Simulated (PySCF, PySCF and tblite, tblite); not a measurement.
# C7H7FO: conformers and averaged spectra

Which conformers does C7H7FO (`COc1cccc(F)c1`) populate, and what do their averaged NMR parameters look like?

Computed with tblite 0.8.0 (tight binding) and PySCF 2.14.0 (DFT, with response routines of our own); each step states its level. Atoms count from 0 throughout.

## 1. The molecule as given

16 atoms, charge 0, multiplicity 1; geometry from: MMFF94s geometry.

Bonds of the start (Å): C0–H10 1.08, C0–H11 1.10, C0–H9 1.09, C0–O1 1.43, C2–C3 1.40, C2–C8 1.40, C3–C4 1.40, C3–H12 1.09, C4–C5 1.39, C4–H13 1.08, C5–C6 1.40, C5–H14 1.09, C6–C8 1.40, C6–F7 1.34, C8–H15 1.08, O1–C2 1.35.

## 2. GFN2-xTB relaxation, conformer 1

What the job is given:

```
{"job": {"xc": "GFN2-xTB", "basis": "xTB", "kind": "relax"}, "charge": 0, "multiplicity": 1}
C      2.674600     0.384100    -0.198200
O      1.729100    -0.677000    -0.321500
C      0.424600    -0.377900    -0.114000
C     -0.462500    -1.450900    -0.249000
C     -1.839100    -1.291600    -0.059900
C     -2.350000    -0.029300     0.228600
C     -1.469800     1.048300     0.348800
F     -1.952500     2.264200     0.644400
C     -0.092100     0.883500     0.182900
H      2.473700     1.156100    -0.948100
H      3.662300    -0.022200    -0.380500
H      2.653700     0.808400     0.813700
H     -0.071100    -2.443200    -0.463800
H     -2.502900    -2.141200    -0.168600
H     -3.413400     0.134000     0.371800
H      0.527700     1.763800     0.301800
```

Started as:

```sh
$ OMP_NUM_THREADS=1 python ens_run.py task.json out
```

One launch serves the whole session.

Standard output:

```text
step      E/eV     max force
  0    -744.00605    1.268
  1    -744.03884    0.421
  2    -744.04743    0.282
  3    -744.05521    0.196
  4    -744.05697    0.170
  5    -744.05892    0.114
  6    -744.05998    0.076
  7    -744.06078    0.053
  8    -744.06108    0.040
  9    -744.06108    0.040
 10    -744.06117    0.032
 11    -744.06132    0.020
 12    -744.06135    0.013
 13    -744.06138    0.013
 14    -744.06139    0.011
 15    -744.06140    0.007
 16    -744.06141    0.007
 17    -744.06142    0.006
 18    -744.06142    0.005
 19    -744.06143    0.003
```

Hardware: 1 thread of Arm Neoverse N1, shared host.

Gain 0.055 eV; displacement 0.02 Å root mean square.

**GFN2-xTB relaxation, conformer 2**

What the job is given:

```
{"job": {"xc": "GFN2-xTB", "basis": "xTB", "kind": "relax"}, "charge": 0, "multiplicity": 1}
C      2.704300     0.251200     0.306000
O      1.710900    -0.764400     0.172100
C      0.414400    -0.385500     0.239500
C     -0.059800     0.933800     0.394500
C     -1.434800     1.186800     0.449300
C     -2.352100     0.143900     0.311300
C     -1.878300    -1.149600     0.144700
F     -2.749600    -2.153400     0.029500
C     -0.511100    -1.426200     0.109800
H      3.677000    -0.218700     0.247700
H      2.623300     0.748500     1.278800
H      2.615000     0.973300    -0.510700
H      0.616800     1.766400     0.516100
H     -1.784500     2.207100     0.569200
H     -3.418800     0.340400     0.344000
H     -0.180200    -2.444600    -0.009500
```

Standard output:

```text
step      E/eV     max force
  0    -743.99339    1.162
  1    -744.02455    0.414
  2    -744.03268    0.242
  3    -744.04019    0.200
  4    -744.04211    0.168
  5    -744.04402    0.112
  6    -744.04529    0.080
  7    -744.04606    0.055
  8    -744.04638    0.046
  9    -744.04656    0.037
 10    -744.04656    0.037
 11    -744.04662    0.028
 12    -744.04670    0.014
 13    -744.04672    0.014
 14    -744.04674    0.010
 15    -744.04675    0.008
 16    -744.04676    0.007
 17    -744.04677    0.007
 18    -744.04677    0.008
 19    -744.04678    0.007
 20    -744.04678    0.004
```

Relaxing gained 0.053 eV and moved the atoms by 0.02 Å on average (rms).

## 3. Shieldings, conformer 1: PBE0/pcSseg-1

What the job is given:

```
{"job": {"xc": "PBE0", "basis": "pcSseg-1", "kind": "nmr", "pop": true}, "charge": 0, "multiplicity": 1}
C      2.657978     0.389926    -0.195532
O      1.723728    -0.657943    -0.307770
C      0.409771    -0.379710    -0.117313
C     -0.470308    -1.458564    -0.239101
C     -1.826340    -1.280727    -0.066659
C     -2.344929    -0.029368     0.231077
C     -1.461373     1.023111     0.349437
F     -1.937812     2.253741     0.640099
C     -0.094940     0.880576     0.182979
H      2.472854     1.173890    -0.936513
H      3.630173    -0.061671    -0.384988
H      2.651631     0.826884     0.807900
H     -0.058293    -2.427333    -0.470705
H     -2.492375    -2.123976    -0.164130
H     -3.401403     0.131404     0.368515
H      0.534039     1.748703     0.291291
```

Standard output:

```text
coarse grid: 14120 points
cycle   1  E = -445.3137565638  dE =  1.626e+00  |g| = 6.463e-01  |ddm| = 3.873e+00
cycle   2  E = -445.2558401185  dE =  5.792e-02  |g| = 8.729e-01  |ddm| = 1.298e+00
cycle   3  E = -445.3890878857  dE = -1.332e-01  |g| = 1.289e-01  |ddm| = 8.067e-01
cycle   4  E = -445.3925810872  dE = -3.493e-03  |g| = 4.320e-02  |ddm| = 1.462e-01
cycle   5  E = -445.3929939869  dE = -4.129e-04  |g| = 1.309e-02  |ddm| = 4.773e-02
cycle   6  E = -445.3930327943  dE = -3.881e-05  |g| = 4.411e-03  |ddm| = 1.674e-02
cycle   7  E = -445.3930374760  dE = -4.682e-06  |g| = 1.392e-03  |ddm| = 5.141e-03
final grid: 138872 points
cycle   8  E = -445.4636173090  dE = -4.298e-05  |g| = 1.209e-02  |ddm| = 5.326e-02
cycle   9  E = -445.4635832134  dE =  3.410e-05  |g| = 1.856e-02  |ddm| = 2.229e-02
cycle  10  E = -445.4636456025  dE = -6.239e-05  |g| = 1.611e-03  |ddm| = 1.441e-02
cycle  11  E = -445.4636461722  dE = -5.697e-07  |g| = 2.912e-04  |ddm| = 1.763e-03
cycle  12  E = -445.4636461847  dE = -1.253e-08  |g| = 1.862e-04  |ddm| = 4.919e-04
cycle  13  E = -445.4636461934  dE = -8.699e-09  |g| = 3.526e-05  |ddm| = 2.129e-04
cycle  14  E = -445.4636461937  dE = -2.829e-10  |g| = 1.285e-05  |ddm| = 4.145e-05
converged SCF energy = -445.4636461937

GIAO shielding tensors (ppm)
atom      isotropic    diamagn.    paramagn.     s11        s22        s33       span
  0 C      131.004     245.337    -114.332    103.100    110.997    178.916     75.816
  1 O      227.714     396.854    -169.140    120.171    272.307    290.664    170.493
  2 C       18.704     255.620    -236.916    -60.406      5.362    111.157    171.563
  3 C       68.120     252.947    -184.827    -18.129     56.524    165.964    184.093
  4 C       51.199     255.278    -204.079    -57.623     34.072    177.147    234.770
  5 C       74.980     257.131    -182.151     -6.553     62.200    169.294    175.847
  6 C       12.956     251.524    -238.568    -74.165     31.515     81.517    155.682
  7 F      285.152     477.980    -192.828    205.518    301.774    348.163    142.645
  8 C       85.616     260.045    -174.429     17.280     67.863    171.704    154.424
  9 H       27.992      29.434      -1.442     24.519     25.768     33.690      9.171
 10 H       27.423      27.592      -0.169     22.927     26.048     33.294     10.367
 11 H       27.995      29.437      -1.441     24.530     25.760     33.696      9.166
 12 H       24.721      31.776      -7.055     20.815     25.078     28.271      7.457
 13 H       24.197      30.013      -5.816     20.893     25.069     26.630      5.737
 14 H       24.828      29.487      -4.659     21.318     25.766     27.398      6.080
 15 H       25.205      33.053      -7.848     20.777     24.835     30.003      9.226
```

It took 45 s on 1 thread of Arm Neoverse N1, shared host; peak memory 1 GiB.

In short: HOMO -6.65 eV, LUMO -0.24 eV; dipole 1.50 D.

## 4. Shieldings, conformer 2: PBE0/pcSseg-1

What the job is given:

```
{"job": {"xc": "PBE0", "basis": "pcSseg-1", "kind": "nmr", "pop": false}, "charge": 0, "multiplicity": 1}
C      2.690312     0.258718     0.307817
O      1.707208    -0.741642     0.184917
C      0.399675    -0.380226     0.237344
C     -0.064053     0.921626     0.403276
C     -1.425831     1.173470     0.440359
C     -2.346686     0.150983     0.315038
C     -1.866361    -1.137294     0.152315
F     -2.747050    -2.152526     0.028953
C     -0.519650    -1.422894     0.111032
H      3.645393    -0.259243     0.239514
H      2.624661     0.769905     1.273455
H      2.619081     0.993690    -0.500194
H      0.623752     1.745481     0.504308
H     -1.770485     2.188278     0.569460
H     -3.408239     0.334215     0.341027
H     -0.169325    -2.433596    -0.016419
```

Standard output:

```text
coarse grid: 14120 points
cycle   1  E = -445.3151736615  dE =  1.626e+00  |g| = 6.445e-01  |ddm| = 3.861e+00
cycle   2  E = -445.2672742513  dE =  4.790e-02  |g| = 8.511e-01  |ddm| = 1.235e+00
cycle   3  E = -445.3906710166  dE = -1.234e-01  |g| = 1.144e-01  |ddm| = 7.247e-01
cycle   4  E = -445.3931506118  dE = -2.480e-03  |g| = 4.035e-02  |ddm| = 1.210e-01
cycle   5  E = -445.3934977605  dE = -3.471e-04  |g| = 1.188e-02  |ddm| = 4.234e-02
cycle   6  E = -445.3935292741  dE = -3.151e-05  |g| = 4.137e-03  |ddm| = 1.481e-02
cycle   7  E = -445.3935333794  dE = -4.105e-06  |g| = 1.379e-03  |ddm| = 4.917e-03
final grid: 138872 points
cycle   8  E = -445.4633282781  dE = -3.928e-05  |g| = 1.175e-02  |ddm| = 4.783e-02
cycle   9  E = -445.4632973442  dE =  3.093e-05  |g| = 1.783e-02  |ddm| = 2.143e-02
cycle  10  E = -445.4633552818  dE = -5.794e-05  |g| = 1.600e-03  |ddm| = 1.372e-02
cycle  11  E = -445.4633558404  dE = -5.586e-07  |g| = 2.444e-04  |ddm| = 1.721e-03
cycle  12  E = -445.4633558487  dE = -8.309e-09  |g| = 1.562e-04  |ddm| = 3.738e-04
cycle  13  E = -445.4633558543  dE = -5.600e-09  |g| = 3.546e-05  |ddm| = 1.738e-04
cycle  14  E = -445.4633558546  dE = -2.904e-10  |g| = 1.177e-05  |ddm| = 4.030e-05
converged SCF energy = -445.4633558546

GIAO shielding tensors (ppm)
atom      isotropic    diamagn.    paramagn.     s11        s22        s33       span
  0 C      130.753     245.295    -114.542    102.413    111.087    178.758     76.345
  1 O      227.271     396.977    -169.706    122.242    271.369    288.201    165.959
  2 C       18.633     255.714    -237.080    -60.926      5.573    111.253    172.180
  3 C       79.166     258.613    -179.447     -7.069     61.693    182.874    189.943
  4 C       51.326     255.048    -203.722    -57.851     34.992    176.837    234.688
  5 C       73.628     256.729    -183.101     -9.038     60.964    168.958    177.996
  6 C       13.028     254.326    -241.298    -73.630     30.271     82.442    156.072
  7 F      285.633     478.208    -192.575    206.521    299.621    350.756    144.235
  8 C       76.076     254.028    -177.952      9.465     62.444    156.320    146.855
  9 H       27.419      27.667      -0.249     22.944     26.035     33.276     10.332
 10 H       27.965      29.196      -1.231     24.594     25.550     33.750      9.157
 11 H       27.962      29.910      -1.948     24.588     25.545     33.753      9.165
 12 H       25.201      33.837      -8.636     20.920     25.177     29.505      8.586
 13 H       24.181      30.761      -6.580     20.771     24.853     26.919      6.148
 14 H       24.800      29.291      -4.491     21.341     25.797     27.263      5.922
 15 H       24.754      30.985      -6.232     20.603     25.003     28.655      8.052
```

Run time: 41 s. Hardware: 1 thread of Arm Neoverse N1, shared host; peak memory 0.93 GiB.

In short: HOMO -6.72 eV, LUMO -0.32 eV; dipole 3.07 D.

## 5. Boltzmann average: properties at PBE0/pcSseg-1

What the job is given:

```
{"job": {"study": "conf", "smiles": "COc1cccc(F)c1", "search": {"seed": 6295, "n_embed": 60, "ff_keep": 14, "window": 3.0, "nmax": 10, "temps": [200, 250, 298.15, 350, 400], "t_ref": 298.15, "order": 0.0005}, "level": {"nmr": {"xc": "PBE0", "basis": "pcSseg-1"}}, "kind": "conf"}, "charge": 0, "multiplicity": 1}
C      2.657978     0.389926    -0.195532
O      1.723728    -0.657943    -0.307770
C      0.409771    -0.379710    -0.117313
C     -0.470308    -1.458564    -0.239101
C     -1.826340    -1.280727    -0.066659
C     -2.344929    -0.029368     0.231077
C     -1.461373     1.023111     0.349437
F     -1.937812     2.253741     0.640099
C     -0.094940     0.880576     0.182979
H      2.472854     1.173890    -0.936513
H      3.630173    -0.061671    -0.384988
H      2.651631     0.826884     0.807900
H     -0.058293    -2.427333    -0.470705
H     -2.492375    -2.123976    -0.164130
H     -3.401403     0.131404     0.368515
H      0.534039     1.748703     0.291291
```

Standard output:

```text
conformer  sym    E(xTB)   E(DFT)   G(298.15 K)  weight  dipole/D
    1     Cs      0.000    0.000    0.000   0.5899    1.504
    2     Cs      0.338    0.187    0.215   0.4101    3.070

mean shielding (ppm) by class
class atoms           200 K      250 K   298.15 K      350 K      400 K
  0 C  0             130.91    130.904    130.901    130.899    130.897
  1 O  1            227.547    227.538    227.532    227.528    227.525
  2 C  2             18.678     18.676     18.675     18.675     18.674
  3 C  3             72.278     72.504     72.649      72.76     72.837
  4 C  4             51.247     51.249     51.251     51.252     51.253
  5 C  5             74.471     74.444     74.426     74.412     74.403
  6 C  6             12.983     12.984     12.985     12.986     12.987
  7 F  7            285.333    285.343    285.349    285.354    285.357
  8 C  8             82.025     81.829     81.704     81.609     81.542
  9 H  9,10,11       27.795     27.795     27.795     27.794     27.794
 10 H  12            24.902     24.912     24.918     24.923     24.926
 11 H  13            24.191     24.191     24.191      24.19      24.19
 12 H  14            24.817     24.817     24.816     24.816     24.816
 13 H  15            25.035     25.026      25.02     25.015     25.012
```

The search (ETKDG, MMFF94s, GFN2-xTB) embedded 60 structures, kept 2 distinct ones after the force field and 2 after xTB; 2 were carried on (window 3.0 kcal/mol at the search's own energies). Energies: PBE0/pcSseg-1 with D3(BJ).

The conformers at 298 K:

| no. | group | mirror pair | ΔE xTB | ΔE DFT | ΔG | weight (%) | μ (D) | C0–O1–C2–C3 (°) | A, B, C (GHz) |
| --- | --- | --- | --- | --- | --- | --- | --- | --- | --- |
| 1 | Cs | no | 0.00 | 0.00 | 0.00 | 59.0 | 1.50 | -180 | 2.85, 1.28, 0.89 |
| 2 | Cs | no | 0.34 | 0.19 | 0.21 | 41.0 | 3.07 | 0 | 3.65, 1.11, 0.86 |

Energies in kcal/mol. ΔG holds xTB vibrations and rotation, symmetry numbers and mirror pairs.

Weights (%) by temperature:

| no. | 200 K | 250 K | 298 K | 350 K | 400 K |
| --- | --- | --- | --- | --- | --- |
| 1 | 62.4 | 60.3 | 59.0 | 58.0 | 57.3 |
| 2 | 37.6 | 39.7 | 41.0 | 42.0 | 42.7 |

How the weights hang on the way they are made:

| scheme | 1 | 2 | mean μ (D) |
| --- | --- | --- | --- |
| DFT free energy | 59 | 41 | 2.15 |
| DFT energy, symmetry counted | 58 | 42 | 2.16 |
| DFT energy alone | 58 | 42 | 2.16 |
| xTB energy, symmetry counted | 64 | 36 | 2.07 |
| xTB free energy | 65 | 35 | 2.05 |
| lowest conformer only | 100 | 0 | 1.50 |
| equal weights | 50 | 50 | 2.29 |

Shifts against references run at the same level (1H TMS 31.72, 13C TMS 186.9, 17O H2O 336.1, 19F CFCl3 170.9 ppm of shielding), by class of atoms, at 298 K:

| atoms | environment | no. 1 | no. 2 | average |
| --- | --- | --- | --- | --- |
| C6 | aromatic carbon bearing fluorine | 174.0 | 173.9 | 173.9 |
| C2 | aromatic carbon bearing oxygen | 168.2 | 168.3 | 168.2 |
| C4 | aromatic CH | 135.7 | 135.6 | 135.7 |
| C3 | aromatic CH | 118.8 | 107.8 | 114.3 |
| C5 | aromatic CH | 111.9 | 113.3 | 112.5 |
| C8 | aromatic CH | 101.3 | 110.8 | 105.2 |
| C0 | methyl carbon bonded to O | 55.9 | 56.2 | 56.0 |
| H13 | hydrogen on an aromatic CH | 7.52 | 7.54 | 7.53 |
| H14 | hydrogen on an aromatic CH | 6.89 | 6.92 | 6.90 |
| H12 | hydrogen on an aromatic CH | 7.00 | 6.52 | 6.80 |
| H15 | hydrogen on an aromatic CH | 6.51 | 6.96 | 6.70 |
| H9, H10, H11 | hydrogen on a methyl carbon bonded to O | 3.91 | 3.93 | 3.92 |
| O1 | ether oxygen | 108.4 | 108.8 | 108.5 |
| F7 | aryl fluorine | -114.2 | -114.7 | -114.4 |

Effective distances for nuclear Overhauser effects, ⟨r⁻⁶⟩^(−1/6) over all pairs of two classes (Å): H12···H13 2.46; H13···H14 2.49; H9···H15 2.74; H9···H12 2.88.

## 6. Shieldings, conformer 1: PBE0/pcSseg-1

What the job is given:

```
{"job": {"xc": "PBE0", "basis": "pcSseg-1", "scf": {"max_cycle": 86}, "kind": "nmr", "pop": false}, "charge": 2, "multiplicity": 1}
C      2.657978     0.389926    -0.195532
O      1.723728    -0.657943    -0.307770
C      0.409771    -0.379710    -0.117313
C     -0.470308    -1.458564    -0.239101
C     -1.826340    -1.280727    -0.066659
C     -2.344929    -0.029368     0.231077
C     -1.461373     1.023111     0.349437
F     -1.937812     2.253741     0.640099
C     -0.094940     0.880576     0.182979
H      2.472854     1.173890    -0.936513
H      3.630173    -0.061671    -0.384988
H      2.651631     0.826884     0.807900
H     -0.058293    -2.427333    -0.470705
H     -2.492375    -2.123976    -0.164130
H     -3.401403     0.131404     0.368515
H      0.534039     1.748703     0.291291
```

Standard output:

```text
final grid: 138872 points
cycle   1  E = -444.4586064305  dE =  2.555e+00  |g| = 7.543e-01  |ddm| = 3.836e+00
cycle   2  E = -443.9597051950  dE =  4.989e-01  |g| = 1.648e+00  |ddm| = 1.940e+00
cycle   3  E = -444.5376019872  dE = -5.779e-01  |g| = 4.813e-01  |ddm| = 1.469e+00
cycle   4  E = -444.5888736323  dE = -5.127e-02  |g| = 2.175e-01  |ddm| = 5.657e-01
cycle   5  E = -444.5985043454  dE = -9.631e-03  |g| = 6.016e-02  |ddm| = 1.949e-01
cycle   6  E = -444.5990424547  dE = -5.381e-04  |g| = 3.596e-02  |ddm| = 6.845e-02
cycle   7  E = -444.5994122240  dE = -3.698e-04  |g| = 1.137e-02  |ddm| = 3.113e-02
cycle   8  E = -444.5994356580  dE = -2.343e-05  |g| = 4.322e-03  |ddm| = 8.830e-03
cycle   9  E = -444.5994418472  dE = -6.189e-06  |g| = 3.140e-03  |ddm| = 6.939e-03
cycle  10  E = -444.5994443431  dE = -2.496e-06  |g| = 1.440e-03  |ddm| = 2.963e-03
cycle  11  E = -444.5994449984  dE = -6.553e-07  |g| = 1.203e-03  |ddm| = 2.757e-03
cycle  12  E = -444.5994455145  dE = -5.161e-07  |g| = 3.106e-04  |ddm| = 2.432e-03
cycle  13  E = -444.5994455405  dE = -2.597e-08  |g| = 1.223e-04  |ddm| = 4.271e-04
cycle  14  E = -444.5994455456  dE = -5.094e-09  |g| = 3.139e-05  |ddm| = 3.258e-04
cycle  15  E = -444.5994455457  dE = -1.068e-10  |g| = 2.168e-05  |ddm| = 7.801e-05
converged SCF energy = -444.5994455457

GIAO shielding tensors (ppm)
atom      isotropic    diamagn.    paramagn.     s11        s22        s33       span
  0 C       81.438     249.520    -168.082     48.575     97.488     98.251     49.676
  1 O     -359.865     397.047    -756.913  -1046.749   -350.111    317.264   1364.013
  2 C      -54.176     260.379    -314.556   -180.497    -41.209     59.177    239.674
  3 C      -17.033     252.507    -269.540   -128.726    -12.876     90.504    219.231
  4 C        9.493     254.989    -245.496    -59.938     -3.303     91.721    151.659
  5 C      -38.715     256.776    -295.490   -135.391    -66.207     85.455    220.846
  6 C      -30.702     252.666    -283.368   -109.802     -0.510     18.205    128.007
  7 F       82.451     473.789    -391.338    -74.746    -30.525    352.622    427.368
  8 C       42.232     261.816    -219.583    -22.300     55.315     93.683    115.982
  9 H       25.824      27.467      -1.643     22.708     26.728     28.036      5.328
 10 H       25.507      24.286       1.221     24.036     25.597     26.888      2.852
 11 H       25.828      27.472      -1.644     22.695     26.733     28.056      5.361
 12 H       30.690      28.300       2.391     19.477     26.213     46.381     26.904
 13 H       30.886      26.557       4.330     21.496     24.937     46.227     24.731
 14 H       29.670      25.774       3.896     17.815     25.882     45.313     27.499
 15 H       30.146      31.285      -1.138     21.947     28.200     40.292     18.345
```

Run time: 49 s. Hardware: 1 thread of Arm Neoverse N1, shared host; peak memory 1 GiB.

This run: HOMO -18.59 eV, LUMO -16.89 eV.

The input is unsound on purpose (wrong charge), so these values are not to be used.

(Continued in part 2 of 2.)
